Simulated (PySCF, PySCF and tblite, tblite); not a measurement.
# C₅H₉F₂O+: a scan of pyramidal angle, part 2 of 4

PySCF and tblite. Atoms count from 0.

## (9) Shieldings, coordinate held at 23.4: PBE0/pcSseg-1

Job settings and geometry (Å):

```
{"job": {"kind": "nmr", "xc": "PBE0", "basis": "pcSseg-1", "every": 1, "pop": false}, "charge": 1, "multiplicity": 1}
C      2.652340     0.487094     0.203510
C      1.644932    -0.036994    -0.463754
F      1.552318    -0.001536    -1.805124
C      0.459667    -0.784778     0.105389
F      0.494589    -0.822689     1.451482
O     -0.786687    -0.155742    -0.285786
C     -1.983830    -0.937598    -0.050240
C     -0.914858     1.260109     0.002291
H      2.697383     0.440410     1.276593
H      3.464910     0.960795    -0.319556
H      0.420166    -1.817241    -0.277077
H     -2.812900    -0.429384    -0.540370
H     -2.186070    -1.044462     1.018484
H     -1.847575    -1.917667    -0.506174
H     -1.798319     1.621999    -0.521080
H     -1.009777     1.439901     1.075831
H     -0.033873     1.768350    -0.387750
```

The log of the run:

```text
coarse grid: 14272 points
cycle   1  E = -469.7704766685  dE =  1.379e+00  |g| = 7.631e-01  |ddm| = 3.427e+00
cycle   2  E = -469.6136499280  dE =  1.568e-01  |g| = 1.209e+00  |ddm| = 1.379e+00
cycle   3  E = -469.8826023616  dE = -2.690e-01  |g| = 1.057e-01  |ddm| = 8.668e-01
cycle   4  E = -469.8839793128  dE = -1.377e-03  |g| = 6.414e-02  |ddm| = 1.212e-01
cycle   5  E = -469.8846828131  dE = -7.035e-04  |g| = 1.328e-02  |ddm| = 4.871e-02
cycle   6  E = -469.8847105586  dE = -2.775e-05  |g| = 4.226e-03  |ddm| = 1.170e-02
cycle   7  E = -469.8847144565  dE = -3.898e-06  |g| = 4.519e-04  |ddm| = 3.472e-03
final grid: 138808 points
cycle   8  E = -469.9558251385  dE = -4.081e-05  |g| = 1.338e-02  |ddm| = 3.286e-02
cycle   9  E = -469.9557970373  dE =  2.810e-05  |g| = 1.890e-02  |ddm| = 1.622e-02
cycle  10  E = -469.9558576980  dE = -6.066e-05  |g| = 1.883e-03  |ddm| = 9.560e-03
cycle  11  E = -469.9558584316  dE = -7.336e-07  |g| = 3.589e-04  |ddm| = 1.534e-03
cycle  12  E = -469.9558584491  dE = -1.744e-08  |g| = 1.676e-04  |ddm| = 3.455e-04
cycle  13  E = -469.9558584541  dE = -5.019e-09  |g| = 3.521e-05  |ddm| = 1.259e-04
cycle  14  E = -469.9558584544  dE = -2.724e-10  |g| = 1.080e-05  |ddm| = 3.278e-05
converged SCF energy = -469.9558584544

GIAO shielding tensors (ppm)
atom      isotropic    diamagn.    paramagn.     s11        s22        s33       span
  0 C       69.777     256.974    -187.197    -41.663     76.037    174.958    216.621
  1 C       29.089     254.160    -225.071    -65.947     72.767     80.446    146.393
  2 F      290.683     475.483    -184.800    204.271    296.418    371.361    167.089
  3 C       66.725     246.305    -179.580     51.506     63.849     84.820     33.315
  4 F      339.756     474.978    -135.222    254.818    342.603    421.848    167.030
  5 O      268.070     404.230    -136.160    225.633    234.209    344.369    118.736
  6 C      112.235     246.496    -134.261     65.778     82.948    187.979    122.201
  7 C      118.104     250.646    -132.542     81.370     86.959    185.983    104.613
  8 H       25.418      30.548      -5.130     22.346     23.940     29.970      7.624
  9 H       25.060      27.064      -2.005     22.346     23.633     29.200      6.854
 10 H       25.136      29.660      -4.524     23.098     23.867     28.444      5.345
 11 H       26.907      27.793      -0.886     23.118     24.299     33.303     10.186
 12 H       26.641      28.398      -1.757     23.023     24.143     32.758      9.735
 13 H       26.907      28.056      -1.149     23.231     24.009     33.480     10.249
 14 H       27.243      29.551      -2.307     23.554     24.766     33.411      9.857
 15 H       27.161      30.586      -3.424     23.583     24.770     33.131      9.547
 16 H       26.509      30.623      -4.114     21.611     26.346     31.571      9.960
```

Run time: 23 s. Hardware: 1 thread of Arm Neoverse V1, shared host.

In short: HOMO -12.46 eV, LUMO -5.18 eV.

## (10) Shieldings, coordinate held at -30.5: PBE0/pcSseg-1

Job settings and geometry (Å):

```
{"job": {"kind": "nmr", "xc": "PBE0", "basis": "pcSseg-1", "every": 1, "pop": false}, "charge": 1, "multiplicity": 1}
C      2.391705     0.536006    -0.432934
C      1.340586    -0.246885    -0.569707
F      0.901160    -0.667628    -1.773775
C      0.487336    -0.827398     0.531260
F      1.001773    -0.554886     1.735728
O     -0.885607    -0.276600     0.601008
C     -1.757736    -0.773257    -0.445426
C     -0.888473     1.173219     0.655548
H      2.727641     0.854206     0.537392
H      2.952759     0.853726    -1.294845
H      0.372599    -1.918190     0.429493
H     -1.447463    -0.437887    -1.436138
H     -2.761066    -0.407712    -0.226789
H     -1.764058    -1.862423    -0.405860
H     -0.602227     1.613680    -0.300824
H     -1.896584     1.485443     0.926017
H     -0.199924     1.487568     1.440098
```

The log of the run:

```text
coarse grid: 14272 points
cycle   1  E = -469.7637761390  dE =  1.375e+00  |g| = 7.710e-01  |ddm| = 3.434e+00
cycle   2  E = -469.5972406464  dE =  1.665e-01  |g| = 1.230e+00  |ddm| = 1.396e+00
cycle   3  E = -469.8780827263  dE = -2.808e-01  |g| = 9.896e-02  |ddm| = 8.889e-01
cycle   4  E = -469.8792300597  dE = -1.147e-03  |g| = 6.333e-02  |ddm| = 1.128e-01
cycle   5  E = -469.8799166664  dE = -6.866e-04  |g| = 1.317e-02  |ddm| = 4.780e-02
cycle   6  E = -469.8799436485  dE = -2.698e-05  |g| = 4.225e-03  |ddm| = 1.143e-02
cycle   7  E = -469.8799475117  dE = -3.863e-06  |g| = 4.488e-04  |ddm| = 3.530e-03
final grid: 138808 points
cycle   8  E = -469.9522139517  dE = -4.868e-05  |g| = 1.402e-02  |ddm| = 3.386e-02
cycle   9  E = -469.9521759577  dE =  3.799e-05  |g| = 2.078e-02  |ddm| = 1.763e-02
cycle  10  E = -469.9522498647  dE = -7.391e-05  |g| = 1.873e-03  |ddm| = 1.061e-02
cycle  11  E = -469.9522506071  dE = -7.424e-07  |g| = 3.411e-04  |ddm| = 1.474e-03
cycle  12  E = -469.9522506220  dE = -1.494e-08  |g| = 1.859e-04  |ddm| = 3.615e-04
cycle  13  E = -469.9522506278  dE = -5.800e-09  |g| = 3.689e-05  |ddm| = 1.332e-04
cycle  14  E = -469.9522506281  dE = -2.908e-10  |g| = 1.336e-05  |ddm| = 3.712e-05
converged SCF energy = -469.9522506281

GIAO shielding tensors (ppm)
atom      isotropic    diamagn.    paramagn.     s11        s22        s33       span
  0 C       66.469     255.793    -189.324    -47.537     72.486    174.459    221.996
  1 C       28.861     256.531    -227.670    -64.652     69.248     81.989    146.641
  2 F      284.615     476.468    -191.853    211.395    288.610    353.839    142.444
  3 C       65.567     244.534    -178.968     51.648     56.796     88.256     36.609
  4 F      321.136     472.712    -151.575    216.833    328.983    417.593    200.760
  5 O      264.081     400.971    -136.890    201.929    257.814    332.501    130.572
  6 C      112.829     249.126    -136.297     74.581     78.223    185.684    111.103
  7 C      118.583     251.289    -132.705     82.374     89.634    183.742    101.369
  8 H       25.246      30.130      -4.884     21.960     23.871     29.907      7.947
  9 H       24.898      27.562      -2.665     22.032     23.605     29.055      7.023
 10 H       25.090      29.295      -4.205     22.390     24.660     28.221      5.832
 11 H       27.006      30.256      -3.250     22.504     26.431     32.083      9.579
 12 H       27.001      28.032      -1.031     23.320     24.126     33.558     10.239
 13 H       26.985      28.557      -1.573     23.622     23.933     33.399      9.777
 14 H       27.482      31.482      -3.999     23.477     26.253     32.718      9.241
 15 H       27.109      28.929      -1.820     23.434     24.598     33.295      9.860
 16 H       26.857      30.337      -3.480     22.579     25.300     32.691     10.112
```

Run time: 24 s. Hardware: 1 thread of Arm Neoverse V1, shared host.

This run: HOMO -12.67 eV, LUMO -5.41 eV.

## (11) Shieldings, coordinate held at -12.4: PBE0/pcSseg-1

Job settings and geometry (Å):

```
{"job": {"kind": "nmr", "xc": "PBE0", "basis": "pcSseg-1", "every": 1, "pop": false}, "charge": 1, "multiplicity": 1}
C      2.642156     0.434134    -0.307814
C      1.460993    -0.089347    -0.555602
F      0.898278    -0.102927    -1.783407
C      0.514447    -0.756816     0.417924
F      0.896329    -0.571609     1.689286
O     -0.823929    -0.195073     0.334631
C     -1.878880    -0.904314    -0.351176
C     -0.967661     1.234755     0.508963
H      3.051906     0.427601     0.685999
H      3.230029     0.866250    -1.099030
H      0.416793    -1.836986     0.229095
H     -1.804259    -0.775979    -1.434410
H     -2.828836    -0.508218     0.005960
H     -1.815642    -1.960411    -0.091972
H     -0.880607     1.760617    -0.444950
H     -1.945752     1.418107     0.952126
H     -0.194582     1.571317     1.199562
```

The log of the run:

```text
coarse grid: 14272 points
cycle   1  E = -469.7704505740  dE =  1.374e+00  |g| = 7.558e-01  |ddm| = 3.429e+00
cycle   2  E = -469.6138977849  dE =  1.566e-01  |g| = 1.202e+00  |ddm| = 1.396e+00
cycle   3  E = -469.8808811535  dE = -2.670e-01  |g| = 9.876e-02  |ddm| = 8.783e-01
cycle   4  E = -469.8820593609  dE = -1.178e-03  |g| = 6.129e-02  |ddm| = 1.131e-01
cycle   5  E = -469.8826951041  dE = -6.357e-04  |g| = 1.279e-02  |ddm| = 4.684e-02
cycle   6  E = -469.8827215277  dE = -2.642e-05  |g| = 4.113e-03  |ddm| = 1.162e-02
cycle   7  E = -469.8827252117  dE = -3.684e-06  |g| = 4.240e-04  |ddm| = 3.420e-03
final grid: 138808 points
cycle   8  E = -469.9545466426  dE = -4.463e-05  |g| = 1.329e-02  |ddm| = 3.041e-02
cycle   9  E = -469.9545201557  dE =  2.649e-05  |g| = 1.862e-02  |ddm| = 1.619e-02
cycle  10  E = -469.9545789323  dE = -5.878e-05  |g| = 1.780e-03  |ddm| = 9.601e-03
cycle  11  E = -469.9545795939  dE = -6.615e-07  |g| = 3.078e-04  |ddm| = 1.411e-03
cycle  12  E = -469.9545796053  dE = -1.143e-08  |g| = 1.752e-04  |ddm| = 3.349e-04
cycle  13  E = -469.9545796106  dE = -5.342e-09  |g| = 3.266e-05  |ddm| = 1.290e-04
cycle  14  E = -469.9545796109  dE = -2.345e-10  |g| = 1.084e-05  |ddm| = 3.125e-05
converged SCF energy = -469.9545796109

GIAO shielding tensors (ppm)
atom      isotropic    diamagn.    paramagn.     s11        s22        s33       span
  0 C       70.986     255.884    -184.899    -39.774     78.000    174.731    214.505
  1 C       28.032     255.412    -227.380    -66.315     70.026     80.383    146.698
  2 F      296.620     477.430    -180.810    217.422    305.112    367.326    149.904
  3 C       66.821     244.268    -177.447     51.477     59.754     89.231     37.754
  4 F      322.738     473.004    -150.266    218.678    331.963    417.575    198.897
  5 O      279.095     405.929    -126.834    203.822    263.597    369.866    166.044
  6 C      110.825     246.660    -135.834     66.655     77.700    188.120    121.465
  7 C      119.338     249.877    -130.539     81.360     89.627    187.028    105.668
  8 H       25.451      29.770      -4.319     22.469     23.943     29.942      7.473
  9 H       25.113      27.404      -2.291     22.294     23.664     29.381      7.086
 10 H       25.140      29.698      -4.557     22.414     24.860     28.147      5.732
 11 H       26.672      29.080      -2.408     22.628     24.648     32.741     10.113
 12 H       26.950      27.839      -0.889     23.275     24.023     33.552     10.277
 13 H       26.807      28.263      -1.456     23.438     23.793     33.192      9.754
 14 H       27.147      30.518      -3.371     23.174     25.247     33.021      9.847
 15 H       27.267      29.072      -1.805     23.488     24.638     33.675     10.187
 16 H       26.648      30.360      -3.712     22.550     25.139     32.254      9.704
```

Run time: 25 s. Hardware: 1 thread of Arm Neoverse V1, shared host.

In short: HOMO -12.50 eV, LUMO -5.10 eV.

## (12) Shieldings, coordinate held at 12.7: PBE0/pcSseg-1

Job settings and geometry (Å):

```
{"job": {"kind": "nmr", "xc": "PBE0", "basis": "pcSseg-1", "every": 1, "pop": false}, "charge": 1, "multiplicity": 1}
C      2.716208     0.432006     0.122639
C      1.617451    -0.008056    -0.453834
F      1.369879     0.123352    -1.771025
C      0.479669    -0.761387     0.200982
F      0.616685    -0.790103     1.542703
O     -0.786994    -0.150262    -0.105840
C     -1.990153    -0.954137    -0.088618
C     -0.955223     1.281135     0.047450
H      2.878085     0.304262     1.177795
H      3.483615     0.915595    -0.456902
H      0.427218    -1.800332    -0.162067
H     -2.732413    -0.454616    -0.710211
H     -2.370865    -1.073227     0.928978
H     -1.764109    -1.929349    -0.517859
H     -1.706690     1.604389    -0.671548
H     -1.266784     1.531114     1.064219
H     -0.008760     1.769808    -0.178123
```

The log of the run:

```text
coarse grid: 14272 points
cycle   1  E = -469.7687115029  dE =  1.381e+00  |g| = 7.602e-01  |ddm| = 3.424e+00
cycle   2  E = -469.6100757178  dE =  1.586e-01  |g| = 1.213e+00  |ddm| = 1.403e+00
cycle   3  E = -469.8804744658  dE = -2.704e-01  |g| = 1.029e-01  |ddm| = 8.810e-01
cycle   4  E = -469.8817446351  dE = -1.270e-03  |g| = 6.308e-02  |ddm| = 1.180e-01
cycle   5  E = -469.8824139765  dE = -6.693e-04  |g| = 1.288e-02  |ddm| = 4.785e-02
cycle   6  E = -469.8824406967  dE = -2.672e-05  |g| = 4.116e-03  |ddm| = 1.159e-02
cycle   7  E = -469.8824444095  dE = -3.713e-06  |g| = 4.745e-04  |ddm| = 3.390e-03
final grid: 138808 points
cycle   8  E = -469.9544457742  dE = -4.312e-05  |g| = 1.317e-02  |ddm| = 2.927e-02
cycle   9  E = -469.9544202590  dE =  2.552e-05  |g| = 1.835e-02  |ddm| = 1.588e-02
cycle  10  E = -469.9544771549  dE = -5.690e-05  |g| = 1.828e-03  |ddm| = 9.468e-03
cycle  11  E = -469.9544778473  dE = -6.925e-07  |g| = 3.546e-04  |ddm| = 1.519e-03
cycle  12  E = -469.9544778646  dE = -1.730e-08  |g| = 1.681e-04  |ddm| = 3.514e-04
cycle  13  E = -469.9544778697  dE = -5.095e-09  |g| = 3.210e-05  |ddm| = 1.233e-04
cycle  14  E = -469.9544778700  dE = -2.265e-10  |g| = 1.042e-05  |ddm| = 3.025e-05
converged SCF energy = -469.9544778700

GIAO shielding tensors (ppm)
atom      isotropic    diamagn.    paramagn.     s11        s22        s33       span
  0 C       69.622     256.610    -186.988    -41.910     75.945    174.830    216.740
  1 C       29.452     254.799    -225.346    -65.472     72.650     81.179    146.650
  2 F      293.091     476.465    -183.374    208.154    299.290    371.830    163.677
  3 C       65.419     244.722    -179.304     49.634     60.265     86.357     36.723
  4 F      329.185     474.344    -145.158    237.218    336.382    413.956    176.738
  5 O      276.509     406.246    -129.737    222.297    247.474    359.756    137.459
  6 C      110.941     245.747    -134.806     63.389     80.560    188.873    125.484
  7 C      117.628     249.758    -132.130     80.907     84.631    187.347    106.440
  8 H       25.409      30.189      -4.780     22.387     23.865     29.976      7.589
  9 H       25.033      27.156      -2.124     22.245     23.606     29.248      7.003
 10 H       25.111      29.663      -4.552     22.882     24.291     28.160      5.279
 11 H       26.863      27.854      -0.991     23.197     24.103     33.288     10.091
 12 H       26.513      27.847      -1.333     23.031     23.645     32.864      9.833
 13 H       26.871      28.217      -1.346     23.300     24.087     33.228      9.929
 14 H       27.222      29.618      -2.396     23.753     24.407     33.507      9.755
 15 H       27.079      29.825      -2.746     23.624     24.241     33.373      9.748
 16 H       26.381      30.628      -4.247     21.703     26.292     31.149      9.446
```

Wall time 25 s (1 thread of Arm Neoverse V1, shared host).

In short: HOMO -12.45 eV, LUMO -5.14 eV.

## (13) Shieldings, coordinate held at 31: PBE0/pcSseg-1

Job settings and geometry (Å):

```
{"job": {"kind": "nmr", "xc": "PBE0", "basis": "pcSseg-1", "every": 1, "pop": false}, "charge": 1, "multiplicity": 1}
C      2.649428     0.479134     0.213001
C      1.652473    -0.038998    -0.473948
F      1.593150    -0.018687    -1.816729
C      0.443395    -0.765584     0.074444
F      0.408813    -0.739363     1.418051
O     -0.788473    -0.152684    -0.411933
C     -1.963466    -0.926208    -0.050244
C     -0.920218     1.236573    -0.003923
H      2.667358     0.440182     1.287091
H      3.480637     0.938195    -0.293503
H      0.426113    -1.814067    -0.263973
H     -2.829362    -0.441404    -0.499325
H     -2.083121    -0.985082     1.033676
H     -1.861338    -1.925770    -0.472499
H     -1.814136     1.635177    -0.481053
H     -0.998811     1.324116     1.081328
H     -0.050025     1.785038    -0.363790
```

The log of the run:

```text
coarse grid: 14272 points
cycle   1  E = -469.7681091440  dE =  1.385e+00  |g| = 7.671e-01  |ddm| = 3.432e+00
cycle   2  E = -469.6115827220  dE =  1.565e-01  |g| = 1.208e+00  |ddm| = 1.369e+00
cycle   3  E = -469.8811698229  dE = -2.696e-01  |g| = 1.084e-01  |ddm| = 8.604e-01
cycle   4  E = -469.8826516328  dE = -1.482e-03  |g| = 6.495e-02  |ddm| = 1.241e-01
cycle   5  E = -469.8833775367  dE = -7.259e-04  |g| = 1.370e-02  |ddm| = 4.929e-02
cycle   6  E = -469.8834065709  dE = -2.903e-05  |g| = 4.336e-03  |ddm| = 1.182e-02
cycle   7  E = -469.8834106345  dE = -4.064e-06  |g| = 4.052e-04  |ddm| = 3.552e-03
final grid: 138808 points
cycle   8  E = -469.9542683736  dE = -4.092e-05  |g| = 1.345e-02  |ddm| = 3.385e-02
cycle   9  E = -469.9542368093  dE =  3.156e-05  |g| = 1.946e-02  |ddm| = 1.649e-02
cycle  10  E = -469.9543013554  dE = -6.455e-05  |g| = 1.932e-03  |ddm| = 9.823e-03
cycle  11  E = -469.9543021317  dE = -7.763e-07  |g| = 3.687e-04  |ddm| = 1.577e-03
cycle  12  E = -469.9543021503  dE = -1.859e-08  |g| = 1.693e-04  |ddm| = 3.458e-04
cycle  13  E = -469.9543021554  dE = -5.123e-09  |g| = 3.702e-05  |ddm| = 1.271e-04
cycle  14  E = -469.9543021557  dE = -2.957e-10  |g| = 1.151e-05  |ddm| = 3.468e-05
converged SCF energy = -469.9543021557

GIAO shielding tensors (ppm)
atom      isotropic    diamagn.    paramagn.     s11        s22        s33       span
  0 C       70.351     257.262    -186.912    -40.847     77.084    174.814    215.661
  1 C       28.937     253.524    -224.588    -66.176     73.076     79.910    146.086
  2 F      290.404     475.184    -184.780    203.728    294.200    373.284    169.556
  3 C       66.891     247.503    -180.612     51.570     64.561     84.542     32.972
  4 F      344.008     475.329    -131.321    264.253    341.862    425.910    161.657
  5 O      261.948     402.104    -140.157    223.483    234.963    327.396    103.913
  6 C      112.083     247.201    -135.117     66.141     82.848    187.261    121.120
  7 C      117.732     251.218    -133.487     79.498     88.120    185.576    106.078
  8 H       25.468      30.674      -5.206     22.397     23.972     30.037      7.640
  9 H       25.082      27.029      -1.948     22.401     23.622     29.222      6.821
 10 H       25.129      29.726      -4.597     23.067     23.735     28.584      5.518
 11 H       26.887      27.705      -0.818     23.096     24.298     33.267     10.170
 12 H       26.758      28.834      -2.076     23.048     24.531     32.693      9.645
 13 H       26.953      27.991      -1.037     23.245     23.937     33.679     10.434
 14 H       27.208      29.446      -2.238     23.526     24.756     33.342      9.816
 15 H       27.243      31.007      -3.764     23.593     25.193     32.944      9.351
 16 H       26.632      30.582      -3.950     21.770     26.246     31.880     10.110
```

Wall time 23 s (1 thread of Arm Neoverse V1, shared host).

In short: HOMO -12.46 eV, LUMO -5.16 eV.

[end of part 2 of 4]
